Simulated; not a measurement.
# CH3Cl2In: a reaction over two bond lengths, part 2 of 2

A grid of calculations on CH₃Cl₂In, to see where the energy is lowest and how it rises around there.

RKS SPW92 (LDA)/def2-SVP. Earlier steps stand in the parts before.

### 5 Grid point (2.152 Å, 3.996 Å)

The input, input.yaml:

```yaml
crystal:
  periodic: [false, false, false]
  atoms:
    - { symbol: In, position_ang: [-0.571964, 1.080907, -0.686038] }
    - { symbol: Cl, position_ang: [-1.456216, -2.232184, 1.365679] }
    - { symbol: C, position_ang: [0.890178, -0.197646, 0.140672] }
    - { symbol: H, position_ang: [0.182975, -1.035453, 0.650142] }
    - { symbol: Cl, position_ang: [-2.053843, 2.559008, -1.637742] }
    - { symbol: H, position_ang: [1.519495, -0.572804, -0.693912] }
    - { symbol: H, position_ang: [1.489372, 0.398278, 0.861197] }
basis:
  gaussian: { orbitals: def2-SVP }
hamiltonian:
  xc: lda
output:
  forces: true
relax:
  f_tol: 0.02
  max_steps: 50
  escape_saddle: false
  constraints: [{ distance: [1, 3] }, { distance: [0, 1] }]
scf:
  lower_state_search: "off"
```

Run with:

```sh
$ dft run input.yaml --threads 1 --pin off --max-ram 2560MiB --backend cpu --events-out ev --progress --plain --runs-dir out
```

Standard output:

```text
Warning: RAYON_NUM_THREADS=1 ignored (pool sized by the plan → 1); use --threads N
The last accepted step is kept in <dir> (removed where the run ends without a failure and the disk answers)
Engine: dft, aarch64-unknown-linux-gnu
Functional definition: SPW92
  exchange = slater_x
  correlation = pw_c
these checks for a lower state are left out or cut short: stability, starts, cluster_reference, orbital_swaps, neighbouring_geometries, increment
1038 factors; their error is unknown
mean field evaluation 1: about -31184.4860 eV, gradient 6.2e1 eV
mean field evaluation 2: about -30960.7024 eV, gradient 1.6e2 eV
mean field evaluation 4: about -31194.6761 eV, gradient 1.2e1 eV
mean field evaluation 8: about -31194.6760 eV, gradient 1.2e1 eV
mean field evaluation 16: about -31195.7325 eV, gradient 1.1e-3 eV
mean field -31195.73247500 eV, -1146.4220232292 hartree, gradient 4.3e-6 eV, S^2 0.000000; 0 other end points of the search recorded, 0 dependent functions left out
the calculation of the forces begins
reference -31195.73251482 eV, -1146.4220246928 hartree; 32, 32 occupied and 59, 59 virtual orbitals, 1038 factors
relax step   1: F+E_penalty+E_count = -31195.73247500 eV  Δ(F+E_penalty+E_count) = +0.000e0 eV  max|allowed force component| = 7.246e-1 eV/Å  Δτ_max = 0.0000 Å  (44 SCF iters, accepted)
  distance Cl 1 - H 3 held at 2.152000 Å   reaction = -3.6448e-1 eV/Å
  distance In 0 - Cl 1 held at 3.996000 Å   reaction = +1.1720e0 eV/Å
these checks for a lower state are left out or cut short: stability, starts, cluster_reference, orbital_swaps, neighbouring_geometries, increment
1038 factors; their error is unknown
mean field -31195.75979723 eV, -1146.4230273027 hartree, gradient 9.4e-7 eV, S^2 0.000000; 0 other end points of the search recorded, 0 dependent functions left out
the calculation of the forces begins
reference -31195.75983704 eV, -1146.4230287658 hartree; 32, 32 occupied and 59, 59 virtual orbitals, 1038 factors
relax step   2: F+E_penalty+E_count = -31195.75979723 eV  Δ(F+E_penalty+E_count) = -2.732e-2 eV  max|allowed force component| = 3.400e-1 eV/Å  Δτ_max = 0.0370 Å  (23 SCF iters, accepted)
  distance Cl 1 - H 3 held at 2.152000 Å   reaction = -6.4257e-2 eV/Å
  distance In 0 - Cl 1 held at 3.996000 Å   reaction = +9.7157e-1 eV/Å
these checks for a lower state are left out or cut short: stability, starts, cluster_reference, orbital_swaps, neighbouring_geometries, increment
1038 factors; their error is unknown
mean field evaluation 32: about -31195.7652 eV, gradient 1.1e-6 eV
mean field -31195.76524548 eV, -1146.4232275224 hartree, gradient 1.2e-6 eV, S^2 0.000000; 0 other end points of the search recorded, 0 dependent functions left out
the calculation of the forces begins
reference -31195.76528521 eV, -1146.4232289822 hartree; 32, 32 occupied and 59, 59 virtual orbitals, 1038 factors
relax step   3: F+E_penalty+E_count = -31195.76524548 eV  Δ(F+E_penalty+E_count) = -5.448e-3 eV  max|allowed force component| = 9.936e-2 eV/Å  Δτ_max = 0.0169 Å  (23 SCF iters, accepted)
  distance Cl 1 - H 3 held at 2.152000 Å   reaction = +2.5045e-1 eV/Å
  distance In 0 - Cl 1 held at 3.996000 Å   reaction = +8.1649e-1 eV/Å
these checks for a lower state are left out or cut short: stability, starts, cluster_reference, orbital_swaps, neighbouring_geometries, increment
1038 factors; their error is unknown
mean field -31195.76646050 eV, -1146.4232721734 hartree, gradient 1.6e-6 eV, S^2 0.000000; 0 other end points of the search recorded, 0 dependent functions left out
the calculation of the forces begins
reference -31195.76650023 eV, -1146.4232736334 hartree; 32, 32 occupied and 59, 59 virtual orbitals, 1038 factors
relax step   4: F+E_penalty+E_count = -31195.76646050 eV  Δ(F+E_penalty+E_count) = -1.215e-3 eV  max|allowed force component| = 1.489e-2 eV/Å  Δτ_max = 0.0152 Å  (24 SCF iters, accepted)
  distance Cl 1 - H 3 held at 2.152000 Å   reaction = +2.0749e-1 eV/Å
  distance In 0 - Cl 1 held at 3.996000 Å   reaction = +8.2937e-1 eV/Å
these checks for a lower state are left out or cut short: stability, starts, cluster_reference, orbital_swaps, neighbouring_geometries, increment
1038 factors; their error is unknown
mean field -31195.76800925 eV, -1146.4233290889 hartree, gradient 4.1e-6 eV, S^2 0.000000; 0 other end points of the search recorded, 0 dependent functions left out
the calculation of the forces begins
reference -31195.76804895 eV, -1146.4233305477 hartree; 32, 32 occupied and 59, 59 virtual orbitals, 1038 factors
relax step   5: F+E_penalty+E_count = -31195.76800925 eV  Δ(F+E_penalty+E_count) = -1.549e-3 eV  max|allowed force component| = 2.713e-2 eV/Å  Δτ_max = 0.0395 Å  (24 SCF iters, accepted)
  distance Cl 1 - H 3 held at 2.152000 Å   reaction = +2.2520e-1 eV/Å
  distance In 0 - Cl 1 held at 3.996000 Å   reaction = +8.0410e-1 eV/Å
these checks for a lower state are left out or cut short: stability, starts, cluster_reference, orbital_swaps, neighbouring_geometries, increment
1038 factors; their error is unknown
mean field -31195.76943403 eV, -1146.4233814486 hartree, gradient 2.8e-6 eV, S^2 0.000000; 0 other end points of the search recorded, 0 dependent functions left out
the calculation of the forces begins
reference -31195.76947338 eV, -1146.4233828946 hartree; 32, 32 occupied and 59, 59 virtual orbitals, 1038 factors
relax step   6: F+E_penalty+E_count = -31195.76943403 eV  Δ(F+E_penalty+E_count) = -1.425e-3 eV  max|allowed force component| = 3.175e-1 eV/Å  Δτ_max = 0.1950 Å  (32 SCF iters, accepted)
  distance Cl 1 - H 3 held at 2.152000 Å   reaction = +3.3750e-1 eV/Å
  distance In 0 - Cl 1 held at 3.996000 Å   reaction = +5.8651e-1 eV/Å
these checks for a lower state are left out or cut short: stability, starts, cluster_reference, orbital_swaps, neighbouring_geometries, increment
1038 factors; their error is unknown
mean field evaluation 64: about -31195.7744 eV, gradient 1.5e-3 eV
mean field -31195.77440447 eV, -1146.4235641088 hartree, gradient 5.4e-6 eV, S^2 0.000000; 0 other end points of the search recorded, 0 dependent functions left out
the calculation of the forces begins
reference -31195.77444388 eV, -1146.4235655574 hartree; 32, 32 occupied and 59, 59 virtual orbitals, 1038 factors
relax step   7: F+E_penalty+E_count = -31195.77440447 eV  Δ(F+E_penalty+E_count) = -4.970e-3 eV  max|allowed force component| = 7.175e-2 eV/Å  Δτ_max = 0.0390 Å  (23 SCF iters, accepted)
  distance Cl 1 - H 3 held at 2.152000 Å   reaction = +3.3673e-1 eV/Å
  distance In 0 - Cl 1 held at 3.996000 Å   reaction = +6.6535e-1 eV/Å
these checks for a lower state are left out or cut short: stability, starts, cluster_reference, orbital_swaps, neighbouring_geometries, increment
1038 factors; their error is unknown
mean field -31195.77592247 eV, -1146.4236198945 hartree, gradient 1.1e-6 eV, S^2 0.000000; 0 other end points of the search recorded, 0 dependent functions left out
the calculation of the forces begins
reference -31195.77596187 eV, -1146.4236213422 hartree; 32, 32 occupied and 59, 59 virtual orbitals, 1038 factors
relax step   8: F+E_penalty+E_count = -31195.77592247 eV  Δ(F+E_penalty+E_count) = -1.518e-3 eV  max|allowed force component| = 3.216e-2 eV/Å  Δτ_max = 0.0470 Å  (23 SCF iters, accepted)
  distance Cl 1 - H 3 held at 2.152000 Å   reaction = +3.5497e-1 eV/Å
  distance In 0 - Cl 1 held at 3.996000 Å   reaction = +6.6136e-1 eV/Å
these checks for a lower state are left out or cut short: stability, starts, cluster_reference, orbital_swaps, neighbouring_geometries, increment
1038 factors; their error is unknown
mean field -31195.77614181 eV, -1146.4236279551 hartree, gradient 1.7e-6 eV, S^2 0.000000; 0 other end points of the search recorded, 0 dependent functions left out
the calculation of the forces begins
reference -31195.77618120 eV, -1146.4236294025 hartree; 32, 32 occupied and 59, 59 virtual orbitals, 1038 factors
relax step   9: F+E_penalty+E_count = -31195.77614181 eV  Δ(F+E_penalty+E_count) = -2.193e-4 eV  max|allowed force component| = 3.296e-2 eV/Å  Δτ_max = 0.0154 Å  (23 SCF iters, accepted)
  distance Cl 1 - H 3 held at 2.152000 Å   reaction = +3.7348e-1 eV/Å
  distance In 0 - Cl 1 held at 3.996000 Å   reaction = +6.4770e-1 eV/Å
these checks for a lower state are left out or cut short: stability, starts, cluster_reference, orbital_swaps, neighbouring_geometries, increment
1038 factors; their error is unknown
mean field -31195.77618909 eV, -1146.4236296925 hartree, gradient 1.5e-6 eV, S^2 0.000000; 0 other end points of the search recorded, 0 dependent functions left out
the calculation of the forces begins
reference -31195.77622847 eV, -1146.4236311397 hartree; 32, 32 occupied and 59, 59 virtual orbitals, 1038 factors
relax step  10: F+E_penalty+E_count = -31195.77618909 eV  Δ(F+E_penalty+E_count) = -4.728e-5 eV  max|allowed force component| = 7.682e-3 eV/Å  Δτ_max = 0.0111 Å  (23 SCF iters, accepted)
  distance Cl 1 - H 3 held at 2.152000 Å   reaction = +3.8201e-1 eV/Å
  distance In 0 - Cl 1 held at 3.996000 Å   reaction = +6.3844e-1 eV/Å
Total energy: -31195.77622847 eV, -1146.4236311397 hartree
Atom 0 at    -0.396268     1.176425    -0.742277 Å, force    -0.182984    -0.518920     0.320495 eV/Å
Atom 1 at    -1.540326    -2.081054     1.269683 Å, force     0.484726     0.723914    -0.442658 eV/Å
Atom 2 at     0.920915    -0.208986     0.148348 Å, force    -0.007682    -0.005683     0.003394 eV/Å
Atom 3 at     0.154440    -0.941640     0.591000 Å, force    -0.298781    -0.202105     0.120419 eV/Å
Atom 4 at    -2.217796     2.355901    -1.514091 Å, force    -0.000575     0.000434    -0.000283 eV/Å
Atom 5 at     1.554632    -0.637511    -0.656616 Å, force     0.002633     0.001710     0.000167 eV/Å
Atom 6 at     1.524399     0.336971     0.903950 Å, force     0.002663     0.000649    -0.001535 eV/Å
Dipole moment:     0.959422     1.227313    -0.747807 e Å
Checks for a lower state left out: stability, starts, cluster_reference, orbital_swaps, neighbouring_geometries, increment
```

It took 17 s on 1 thread of Arm Neoverse V1, shared host; peak memory 0.12 GiB.

Step by step:

```csv
step,energy from step 1 (eV),largest force component (eV/Å)
1,0.0000,0.7246
2,-0.0273,0.3400
3,-0.0328,0.0994
4,-0.0340,0.0149
5,-0.0355,0.0271
6,-0.0370,0.3175
7,-0.0419,0.0717
8,-0.0434,0.0322
9,-0.0437,0.0330
10,-0.0437,0.0077
```

Close pairs (by a distance rule), those that changed most:

| bond | before (Å) | after (Å) | change (Å) |
| --- | --- | --- | --- |
| C3–H4 | 1.209 | 1.149 | -0.060 |
| In1–Cl5 | 2.299 | 2.303 | +0.004 |
| In1–C3 | 2.111 | 2.109 | -0.002 |
| C3–H7 | 1.111 | 1.110 | -0.000 |
| C3–H6 | 1.111 | 1.110 | -0.000 |

That is 1.12 eV from the zero.

### 6 The map

169 points were computed. Energies in eV, from a guessed transition structure relaxed with its forming and breaking bonds held:

```csv
"distance In1–Cl2 (bond that breaks) (Å) ↓, distance Cl2–H4 (bond that forms) (Å) →",1.197,1.251,1.325,1.409,1.501,1.599,1.702,1.809,1.920,2.035,2.152,2.273,2.397
3.996,1.63,1.39,1.21,1.09,1.02,0.98,0.98,1.00,1.03,1.07,1.12,1.14,1.14
3.810,1.61,1.37,1.19,1.08,1.01,0.96,0.94,0.93,0.93,0.94,0.94,0.93,0.93
3.629,1.59,1.35,1.16,1.04,0.96,0.90,0.85,0.80,0.77,0.74,0.71,0.69,0.68
3.452,1.56,1.31,1.11,0.99,0.88,0.79,0.70,0.62,0.54,0.49,0.44,0.41,0.39
3.280,1.53,1.28,1.06,0.91,0.77,0.64,0.50,0.39,0.29,0.21,0.15,0.11,0.08
3.114,1.51,1.24,1.01,0.82,0.64,0.45,0.28,0.13,0.01,−0.09,−0.16,−0.22,−0.26
2.953,1.49,1.22,0.95,0.72,0.48,0.26,0.05,−0.14,−0.28,−0.40,−0.49,−0.56,−0.61
2.799,1.51,1.21,0.91,0.62,0.34,0.06,−0.18,−0.39,−0.57,−0.70,−0.81,−0.89,−0.96
2.652,1.56,1.24,0.90,0.56,0.23,−0.09,−0.38,−0.61,−0.81,−0.97,−1.09,−1.19,−1.26
2.514,1.70,1.35,0.96,0.57,0.18,−0.18,−0.49,−0.76,−0.98,−1.16,−1.30,−1.41,−1.49
2.388,1.94,1.57,1.13,0.69,0.25,−0.15,−0.49,−0.79,−1.03,−1.22,−1.38,−1.50,−1.60
2.277,2.31,1.91,1.43,0.94,0.46,0.03,−0.35,−0.66,−0.92,−1.14,−1.31,−1.44,−1.55
2.196,2.72,2.29,1.78,1.25,0.75,0.29,−0.11,−0.44,−0.72,−0.94,−1.12,−1.27,−1.39
```

The dipole moment (D) at each point:

| distance In1–Cl2 (bond that breaks) (Å) ↓, distance Cl2–H4 (bond that forms) (Å) → | 1.197 | 1.251 | 1.325 | 1.409 | 1.501 | 1.599 | 1.702 | 1.809 | 1.920 | 2.035 | 2.152 | 2.273 | 2.397 |
| --- | --- | --- | --- | --- | --- | --- | --- | --- | --- | --- | --- | --- | --- |
| 3.996 | 3.8 | 4.2 | 4.8 | 5.3 | 5.7 | 6.2 | 6.7 | 7.2 | 7.6 | 8.0 | 8.3 | 8.0 | 7.9 |
| 3.810 | 3.6 | 4.0 | 4.6 | 5.3 | 5.9 | 6.4 | 6.9 | 7.3 | 7.7 | 8.0 | 7.9 | 7.8 | 7.7 |
| 3.629 | 3.3 | 3.7 | 4.3 | 5.1 | 5.8 | 6.4 | 6.8 | 7.2 | 7.5 | 7.6 | 7.5 | 7.4 | 7.4 |
| 3.452 | 3.0 | 3.4 | 4.0 | 4.8 | 5.5 | 6.1 | 6.5 | 6.8 | 6.9 | 7.0 | 7.0 | 7.1 | 7.0 |
| 3.280 | 2.6 | 3.0 | 3.6 | 4.4 | 5.1 | 5.7 | 6.0 | 6.2 | 6.4 | 6.5 | 6.5 | 6.5 | 6.5 |
| 3.114 | 2.2 | 2.6 | 3.2 | 4.0 | 4.6 | 5.1 | 5.4 | 5.6 | 5.8 | 5.9 | 5.9 | 6.0 | 6.0 |
| 2.953 | 1.8 | 2.2 | 2.8 | 3.5 | 4.1 | 4.5 | 4.8 | 5.0 | 5.2 | 5.2 | 5.3 | 5.4 | 5.4 |
| 2.799 | 1.3 | 1.7 | 2.4 | 3.1 | 3.6 | 4.0 | 4.2 | 4.4 | 4.5 | 4.6 | 4.7 | 4.8 | 4.8 |
| 2.652 | 0.9 | 1.3 | 2.0 | 2.6 | 3.1 | 3.4 | 3.7 | 3.8 | 4.0 | 4.0 | 4.1 | 4.2 | 4.2 |
| 2.514 | 0.7 | 1.0 | 1.6 | 2.2 | 2.6 | 2.9 | 3.1 | 3.3 | 3.4 | 3.5 | 3.6 | 3.6 | 3.7 |
| 2.388 | 0.6 | 0.8 | 1.3 | 1.8 | 2.2 | 2.4 | 2.7 | 2.8 | 2.9 | 3.0 | 3.1 | 3.1 | 3.2 |
| 2.277 | 0.7 | 0.7 | 1.1 | 1.5 | 1.8 | 2.1 | 2.3 | 2.4 | 2.5 | 2.6 | 2.7 | 2.7 | 2.8 |
| 2.196 | 0.8 | 0.7 | 0.9 | 1.3 | 1.6 | 1.8 | 2.0 | 2.1 | 2.2 | 2.3 | 2.4 | 2.5 | 2.5 |

### 7 Summary of results

This closing draws on all 2 parts.

| quantity | value |
| --- | --- |
| lowest point | (2.397 Å, 2.388 Å), −1.60 eV |
| highest computed point | (1.197 Å, 2.196 Å), 4.32 eV above the lowest |
| dipole moment (D) | 0.6 at (1.197 Å, 2.388 Å) to 8.3 at (2.152 Å, 3.996 Å); 3.2 at the lowest point |
| time for the whole task | 20 min on 1 thread, shared host |

What this shows: The lowest computed point is at (2.397 Å, 2.388 Å), −1.60 eV from a guessed transition structure relaxed with its forming and breaking bonds held. It lies at the edge of the scanned range, so the true minimum may lie outside. The highest computed point, (1.197 Å, 2.196 Å), lies 4.32 eV above the lowest. The reference is spin-restricted, so regions with a bond pulled apart lie too high.
